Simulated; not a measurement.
# Cd3Cu: a trial structure relaxed, part 2 of 2

Where does Cd3Cu go from the start given, Cu3Au (L1_2) type (Pm-3m, No. 221)?

DFT PBE, scalar-relativistic, plane waves, PAW. The steps go on from the part before.

### 4 Relaxing cell and atoms

File input.yaml:

```yaml
crystal:
  lattice:
    - [4.2499019466, 0.0, 0.0]
    - [0.0, 4.2499019466, 0.0]
    - [0.0, 0.0, 4.2499019466]
  atoms:
    - { symbol: Cd, position: [0.0, 0.5, 0.5] }
    - { symbol: Cd, position: [0.5, 0.0, 0.5] }
    - { symbol: Cd, position: [0.5, 0.5, 0.0] }
    - { symbol: Cu, position: [0.0, 0.0, 0.0] }
basis:
  ecutwfc: 420
kpoints:
  mp_grid: { grid: [12, 12, 12] }
hamiltonian:
  xc: pbe
scf:
  occupations: { method: gaussian, width: 0.1 }
output:
  forces: true
  stress: true
  eigenvalues: true
relax:
  adjacent_minimum: "off"
  f_tol: 0.01
  max_steps: 80
  cell: { stress_tol: 0.05 }
```

Launch:

```sh
> dft run input.yaml --threads 1 --pin off --max-ram 2560MiB --backend cpu --events-out ev --progress --plain --runs-dir out
```

What it wrote:

```text
Warning: RAYON_NUM_THREADS=1 ignored (pool sized by the plan → 1); use --threads N
Engine: dft, aarch64-unknown-linux-gnu
Pseudopotentials: kind: paw
Pseudopotential: Cd, paw, valence charge 20, recommended cutoff 420 eV (normal), Cd.paw
Pseudopotential: Cu, paw, valence charge 19, recommended cutoff 420 eV (normal), Cu.paw
Functional definition: PBE
  parameter kappa = 0.804
  parameter beta = 0.06672455060314922
  exchange = pbe_x(kappa = kappa, mu = beta*pi^2/3)
  correlation = pbe_c(beta = beta)
Crystal: 4 atoms, lattice volume = 76.760 Å³
Basis set: ecut = 420 eV, 1503 PW (Γ), exchange–correlation on 60×60×60 points (8 copies of the dense FFT grid, shifted against one another)
Bands: 48, of which v1, the nominal top of the filled ones, is band 40 counted from 1 (39 counted from 0)
Symmetry: 48 space group operations
Space group: Pm-3m (ITA 221), of the structure as read, at distance tolerance 4.2e-5 Å
k-points: 84 of 1728
Non-local potential: Cd, projectors of the file, l = 0: 3, l = 1: 2, l = 2: 2, l = 3: 1
Non-local potential: Cu, projectors of the file, l = 0: 3, l = 1: 2, l = 2: 3, l = 3: 1
PAW form: soft (Blöchl's): semilocal exchange-correlation on the pseudo side does not see the compensation charge
PAW one-centre angular grid: Cd, 590 points (default); XC on 64 Gauss nodes
PAW one-centre angular grid: Cu, 590 points (default); XC on 64 Gauss nodes
Initial density: superposition of atomic densities (neutral atoms: chi_scale 0, normalization atom), corrected by the library's trained network
Initial wavefunctions: pseudopotential atomic-orbital guess
Functional: x = pbe(κ = 0.804, μ = 0.2195149727645171), c = pbe(β = 0.06672455060314922)
SCF iter   1: F=—  HF=-31388.157678 eV  |F-HF|=—  |Δ(HF+E_count)|=         —  Δρ=1.02e-3  dr2=1.03e-3  ethr=1.77e-3  ⟨swp⟩=6.3  Hψ=13747  notcnv=0  defer=15
preconditioner: auto → Kerker (q_TF=auto, 2.741 Å⁻¹)  [metal: Δε(μ)=0.032 eV  Ē_g=12.356 eV  σ=0.100 eV  W_gap=0.18  n_scr=26 (ndim 8)  ℏωp=29.1 eV  f_vac=0.000  D(μ)=1.35/eV (n_scr^D=6)]
SCF iter   2: F=—  HF=-31388.158361 eV  |F-HF|=—  |Δ(HF+E_count)|=   6.83e-4  Δρ=6.61e-4  dr2=5.25e-4  ethr=1.30e-6  ⟨swp⟩=2.2  Hψ=6938  notcnv=0  defer=18
SCF iter   3: F=—  HF=-31388.158291 eV  |F-HF|=—  |Δ(HF+E_count)|=   6.97e-5  Δρ=1.96e-4  dr2=3.94e-5  ethr=6.64e-7  ⟨swp⟩=2.0  Hψ=4525  notcnv=0  defer=18
SCF iter   4: F=—  HF=-31388.158347 eV  |F-HF|=—  |Δ(HF+E_count)|=   5.58e-5  Δρ=1.69e-4  dr2=1.39e-5  ethr=4.99e-8  ⟨swp⟩=2.0  Hψ=7036  notcnv=0  defer=18
SCF iter   5: F=—  HF=-31388.158345 eV  |F-HF|=—  |Δ(HF+E_count)|=   1.65e-6  Δρ=3.22e-5  dr2=1.19e-6  ethr=1.76e-8  ⟨swp⟩=2.0  Hψ=4360  notcnv=0  defer=18
SCF iter   6: F=—  HF=-31388.158345 eV  |F-HF|=—  |Δ(HF+E_count)|=   1.08e-7  Δρ=9.95e-6  dr2=1.37e-7  ethr=1.50e-9  ⟨swp⟩=2.5  Hψ=5703  notcnv=0  defer=18
SCF iter   7: F=-31388.158345 eV  HF=-31388.158345 eV  |F-HF|=2.10e-8  |Δ(HF+E_count)|=   8.05e-9  Δρ=5.65e-6  dr2=3.26e-8  ethr=1.27e-10  ⟨swp⟩=7.4  Hψ=14510  notcnv=0
SCF 1 converged in 7 iterations: F = -31388.158345 eV  dr2 = 3.26e-8
relax step   1: F+E_penalty+E_count = -31388.15834527 eV  Δ(F+E_penalty+E_count) = +0.000e0 eV  max|allowed force component| = 3.802e-28 eV/Å  Δτ_max = 0.0000 Å  P = +0.072 GPa  Ω = 76.760 Å³  (7 SCF iters, dr2 threshold 1.00e-7 eV, accepted)
Crystal: 4 atoms, lattice volume = 76.887 Å³
Initial density: handed on by an earlier stage of this run
Initial wavefunctions: those handed on with the density
iter 1 solved again at ethr=8.75e-8 eV; its pass at ethr=3.10e-3 eV (dr2=6.91e-5 eV) is discarded
SCF iter   1: F=—  HF=-31388.158285 eV  |F-HF|=—  |Δ(HF+E_count)|=         —  Δρ=3.22e-4  dr2=6.23e-5  ethr=8.75e-8  ⟨swp⟩=2.2  Hψ=15960  notcnv=0
preconditioner: auto → Kerker (q_TF=auto, 2.741 Å⁻¹)  [metal: Δε(μ)=0.037 eV  Ē_g=12.340 eV  σ=0.100 eV  W_gap=0.21  n_scr=26 (ndim 8)  ℏωp=29.0 eV  f_vac=0.000  D(μ)=1.35/eV (n_scr^D=6)]
SCF iter   2: F=—  HF=-31388.158352 eV  |F-HF|=—  |Δ(HF+E_count)|=   6.70e-5  Δρ=6.76e-5  dr2=4.61e-6  ethr=7.89e-8  ⟨swp⟩=2.0  Hψ=4515  notcnv=0
SCF iter   3: F=—  HF=-31388.158306 eV  |F-HF|=—  |Δ(HF+E_count)|=   4.56e-5  Δρ=5.24e-5  dr2=2.53e-6  ethr=5.84e-9  ⟨swp⟩=2.0  Hψ=5781  notcnv=0
SCF iter   4: F=—  HF=-31388.158306 eV  |F-HF|=—  |Δ(HF+E_count)|=   3.88e-7  Δρ=1.30e-5  dr2=8.52e-8  ethr=3.20e-9  ⟨swp⟩=2.0  Hψ=4512  notcnv=0
iter 5 did not close the SCF: its close was put off for the readings that it lacked (scf_convergence_deferred on its scf_iter line)
SCF iter   5: F=-31388.158306 eV  HF=-31388.158306 eV  |F-HF|=9.39e-10  |Δ(HF+E_count)|=   7.15e-8  Δρ=3.84e-6  dr2=7.25e-9  ethr=1.08e-10  ⟨swp⟩=2.0  Hψ=7357  notcnv=0
SCF iter   6: F=-31388.158306 eV  HF=-31388.158306 eV  |F-HF|=4.15e-10  |Δ(HF+E_count)|=  6.18e-11  Δρ=1.17e-6  dr2=1.08e-9  ethr=9.18e-12  ⟨swp⟩=2.1  Hψ=12244  notcnv=0
SCF 2 converged in 6 iterations: F = -31388.158306 eV  dr2 = 1.08e-9
relax step   2: F+E_penalty+E_count = -31388.15830564 eV  Δ(F+E_penalty+E_count) = +3.963e-5 eV  max|allowed force component| = 1.078e-29 eV/Å  Δτ_max = 0.0000 Å  P = -0.027 GPa  Ω = 76.887 Å³  energy of the carried Pulay correction = -5.732e-5 eV  (6 SCF iters, dr2 threshold 1.30e-8 eV, accepted)
Initial wavefunctions: pseudopotential atomic-orbital guess (no wavefunctions were taken with the density)
iter 1 solved again at ethr=5.50e-9 eV; its pass at ethr=3.10e-3 eV (dr2=4.35e-6 eV) is discarded
SCF iter   1: F=—  HF=-31388.158305 eV  |F-HF|=—  |Δ(HF+E_count)|=         —  Δρ=4.30e-6  dr2=3.11e-9  ethr=5.50e-9  ⟨swp⟩=3.8  Hψ=25013  notcnv=0
preconditioner: auto → Kerker (q_TF=auto, 2.741 Å⁻¹)  [metal: Δε(μ)=0.038 eV  Ē_g=12.339 eV  σ=0.100 eV  W_gap=0.21  n_scr=26 (ndim 8)  ℏωp=29.0 eV  f_vac=0.000  D(μ)=1.35/eV (n_scr^D=6)]
SCF iter   2: F=—  HF=-31388.158358 eV  |F-HF|=—  |Δ(HF+E_count)|=   5.27e-5  Δρ=2.67e-6  dr2=3.13e-9  ethr=3.93e-12  ⟨swp⟩=2.0  Hψ=7375  notcnv=0
SCF iter   3: F=—  HF=-31388.158358 eV  |F-HF|=—  |Δ(HF+E_count)|=  2.44e-10  Δρ=8.36e-7  dr2=5.33e-10  ethr=3.93e-12  ⟨swp⟩=2.0  Hψ=7175  notcnv=0
SCF iter   4: F=—  HF=-31388.158358 eV  |F-HF|=—  |Δ(HF+E_count)|=  1.42e-10  Δρ=3.91e-7  dr2=1.07e-10  ethr=1.00e-12  ⟨swp⟩=2.0  Hψ=7007  notcnv=0
iter 5 did not close the SCF: its close was put off for the readings that it lacked (scf_convergence_deferred on its scf_iter line)
SCF iter   5: F=-31388.158358 eV  HF=-31388.158358 eV  |F-HF|=7.28e-12  |Δ(HF+E_count)|=  3.64e-12  Δρ=1.70e-7  dr2=2.04e-11  ethr=1.00e-12  ⟨swp⟩=1.7  Hψ=4105  notcnv=0
SCF iter   6: F=-31388.158358 eV  HF=-31388.158358 eV  |F-HF|=1.09e-11  |Δ(HF+E_count)|=  7.28e-12  Δρ=4.66e-8  dr2=2.37e-12  ethr=1.00e-12  ⟨swp⟩=2.4  Hψ=11906  notcnv=0
SCF 3 converged in 6 iterations: F = -31388.158358 eV  dr2 = 2.37e-12
relax step   3: F+E_penalty+E_count = -31388.15835822 eV  Δ(F+E_penalty+E_count) = -5.258e-5 eV  max|allowed force component| = 1.949e-29 eV/Å  Δτ_max = 0.0000 Å  P = -0.028 GPa  Ω = 76.887 Å³  stress off target by 2.77e-2 GPa  SCF on the basis re-selected at this cell (its energy is not comparable with the rows above)  (6 SCF iters)
basis re-selected at this cell: Δ(F+E_penalty+E_count) = -5.258e-5 eV, ΔP = -0.000 GPa vs the last step (what re-selecting the basis moved, of the pressure what is left beyond the Pulay correction that the steps carried, after the strain that the cell walked since its last selection, with what the two solves' SCF thresholds leave and, on support functions, any second-order correction that the steps lacked; it is no measure of the basis error at this ecutwfc). This SCF's stress stands 2.77e-2 GPa from its target on what of the cell is left free (relax.cell.stress_tol is 5.00e-2 GPa) and its largest allowed force component is 1.95e-29 eV/Å (relax.f_tol is 1.00e-2 eV/Å): within both
SCF converged after 6 iterations
Free energy (F): -31388.158358 eV
Harris-Foulkes:  -31388.158358 eV  (|F-HF|=1.09e-11)
Internal energy: -31388.151587 eV  (E = F + TS)
E sigma→0 (E₀):  -31388.154973 eV
Entropy (-TS):   -0.006771 eV (-1.693 meV/atom)
Fermi energy:    14.976238 eV
--- Per-component energies (eV) ---
  E_band       = -1560.767189
  E_kinetic    = 1813.296034
  E_local      = -13079.968190  (includes V_loc(G=0)·N_el)
  E_nonlocal   = 492.596814
  E_hartree    = 6035.512437
  E_xc         = -619.904882
  E_vxc        = -780.734261  (∫ρ·V_xc dr)
  E_paw        = -13914.576411  (= ΣΔE_a)
  E_vpaw       = -2076.982666  (= ΣTr[D̂ρ^β])
  E_aug_tail   = 0.000310  (compensation charges beyond the density's cutoff)
  E_ewald      = -12115.107700
  E_smearing   = -0.006771  (= −TS)
  E_closure    = 0.000000  (closes the sum)
  Σ components = -31388.158358   (vs F -31388.158358, Δ=0.00e0)
--- Forces (eV/Å), atoms counted from 1 ---
  atom   1  Cd     0.00000000     0.00000000    -0.00000000
  atom   2  Cd     0.00000000     0.00000000    -0.00000000
  atom   3  Cd     0.00000000     0.00000000     0.00000000
  atom   4  Cu     0.00000000     0.00000000    -0.00000000
  max |Σ_I F_I| component: 7.35e-29 eV/Å
--- Stress (GPa, compression-positive) ---
       -0.027735      -0.000000      -0.000000
       -0.000000      -0.027735      -0.000000
       -0.000000      -0.000000      -0.027735
  P = ⅓ Tr σ = -0.0277 GPa (-0.277 kbar)
--- Band table (eV; the first three rows and the last of 84) ---
  k-point 0: bands = ["-97.6165", "-88.1305", "-88.1253", "-88.1253", "-55.0035", "-55.0035", "-55.0035", "-49.2103", "-49.2103", "-49.2103", "-49.1610", "-49.1610", "-49.1610", "-49.1564", "-49.1564", "-49.1564", "4.8278", "5.0892", "5.0892", "5.0892", "5.4298", "5.4298", "5.9703", "6.1207", "6.1207", "6.1207", "6.4081", "6.4081", "6.7112", "6.8172", "6.8172", "6.8172", "12.0866", "12.0866", "12.3370", "12.3370", "12.3370", "14.4323", "14.4323", "14.4323", "17.3583", "17.3583", "17.4616", "22.4564", "22.4564", "22.4564", "22.8224", "22.8224"]
  k-point 1: bands = ["-97.6165", "-88.1304", "-88.1253", "-88.1253", "-55.0035", "-55.0035", "-55.0035", "-49.2101", "-49.2101", "-49.2098", "-49.1611", "-49.1611", "-49.1610", "-49.1570", "-49.1566", "-49.1566", "4.8519", "5.0959", "5.1096", "5.1096", "5.4364", "5.4511", "6.0317", "6.1135", "6.1187", "6.1187", "6.3910", "6.4089", "6.6959", "6.7783", "6.7783", "6.8172", "12.0567", "12.0857", "12.3092", "12.3092", "12.3362", "13.8642", "14.5532", "14.5532", "17.3837", "17.4508", "18.1009", "22.1770", "22.2515", "22.2515", "22.5001", "22.7879"]
  k-point 2: bands = ["-97.6165", "-88.1302", "-88.1256", "-88.1253", "-55.0035", "-55.0035", "-55.0035", "-49.2093", "-49.2093", "-49.2083", "-49.1614", "-49.1614", "-49.1610", "-49.1585", "-49.1571", "-49.1571", "4.9207", "5.1145", "5.1703", "5.1703", "5.4530", "5.5123", "6.0933", "6.1121", "6.1121", "6.1911", "6.3692", "6.4108", "6.6512", "6.6693", "6.6693", "6.8173", "11.8807", "12.0832", "12.2424", "12.2424", "12.3338", "12.9256", "14.8938", "14.8938", "17.4605", "17.5301", "19.5370", "21.5173", "21.5173", "21.5405", "21.7833", "23.0182"]
  k-point 83: bands = ["-97.6165", "-88.1270", "-88.1270", "-88.1270", "-55.0035", "-55.0035", "-55.0035", "-49.2350", "-49.1839", "-49.1839", "-49.1805", "-49.1805", "-49.1805", "-49.1467", "-49.1467", "-49.1467", "5.1545", "5.2135", "5.2135", "5.2135", "5.6623", "5.6623", "5.6623", "6.1385", "6.1385", "6.1385", "6.2907", "6.2907", "6.7126", "6.7126", "6.7126", "11.7444", "11.7444", "11.7444", "12.3174", "12.3581", "12.3581", "12.9019", "12.9019", "12.9019", "14.6000", "14.6000", "14.6000", "14.9508", "28.3115", "28.3650", "28.3650", "28.3650"]
--- Relaxed structure (2 steps of the walk, 2 accepted, 1 SCFs on fresh bases) ---
  F+E_penalty+E_count = -31388.15835822 eV   max|allowed force component| = 1.949e-29 eV/Å   (the final SCF, on the basis selected at the relaxed cell)
  cell:  # Å, volume = 76.8870 Å³
    - [4.252238799305904, 1.6049416203226965e-35, -1.6049416203226965e-35]
    - [0.0, 4.252238799305904, 0.0]
    - [-1.6049416203226965e-35, 0.0, 4.252238799305904]
  atoms:
    - { symbol: Cd, position: [2.5962889916897784e-35, 0.5, 0.5] }
    - { symbol: Cd, position: [0.5, -1.416157631830788e-36, 0.5] }
    - { symbol: Cd, position: [0.5, 0.5, 2.8323152636615762e-36] }
    - { symbol: Cu, position: [-7.788866975069335e-35, 9.913103422815515e-36, -9.44105087887192e-37] }
```

Wall time 44 s (1 thread of Arm Neoverse V2, shared host); peak memory 0.5 GiB.

The steps of the relaxation:

```
step  E - E(step 1) (eV/cell)  largest force component (eV/Å)  pressure (GPa)  volume (Å³)
   1                   0.0000                          0.0000            0.07        76.76
   2                   0.0000                          0.0000           -0.03        76.89
   3                   0.0000                          0.0000           -0.03        76.89
```

Step 1 is the start. Step 3 repeats the geometry before it on a plane-wave basis chosen anew for that cell, so its energy need not be comparable with the rows above.

|  | before | after | change |
| --- | --- | --- | --- |
| a (Å) | 4.250 | 4.252 | +0.1 % |
| b (Å) | 4.250 | 4.252 | +0.1 % |
| c (Å) | 4.250 | 4.252 | +0.1 % |
| volume (Å³/atom) | 19.19 | 19.22 | +0.2 % |
| shortest distance (Å) | 3.005 | 3.007 | +0.1 % |
| space group (0.01 Å) | Pm-3m | Pm-3m | same |

The run keeps the 48 symmetry operations of the start, so it could not have lowered the symmetry.

### 5 Results

The summary covers parts 1 to 2. Changes of volume or cell count from the first structure of part 1.

Formation energies count from the elements, computed with the same settings in runs not shown here.

```
                          quantity                                                                      value
                              cell  a = 4.252 Å, b = 4.252 Å, c = 4.252 Å, α = 90.00°, β = 90.00°, γ = 90.00°
                       space group                                                            Pm-3m (No. 221)
                            volume                                                              19.22 Å³/atom
                   gap on the mesh                                                               none (metal)
formation energy from the elements                                                             +0.094 eV/atom
```

The space group stayed Pm-3m, and from the first guess the volume went from 20.61 to 19.22 Å³/atom. The formation energy of +0.09 eV/atom is positive, so the elements lie lower than this structure; another structure of the compound can lie lower.
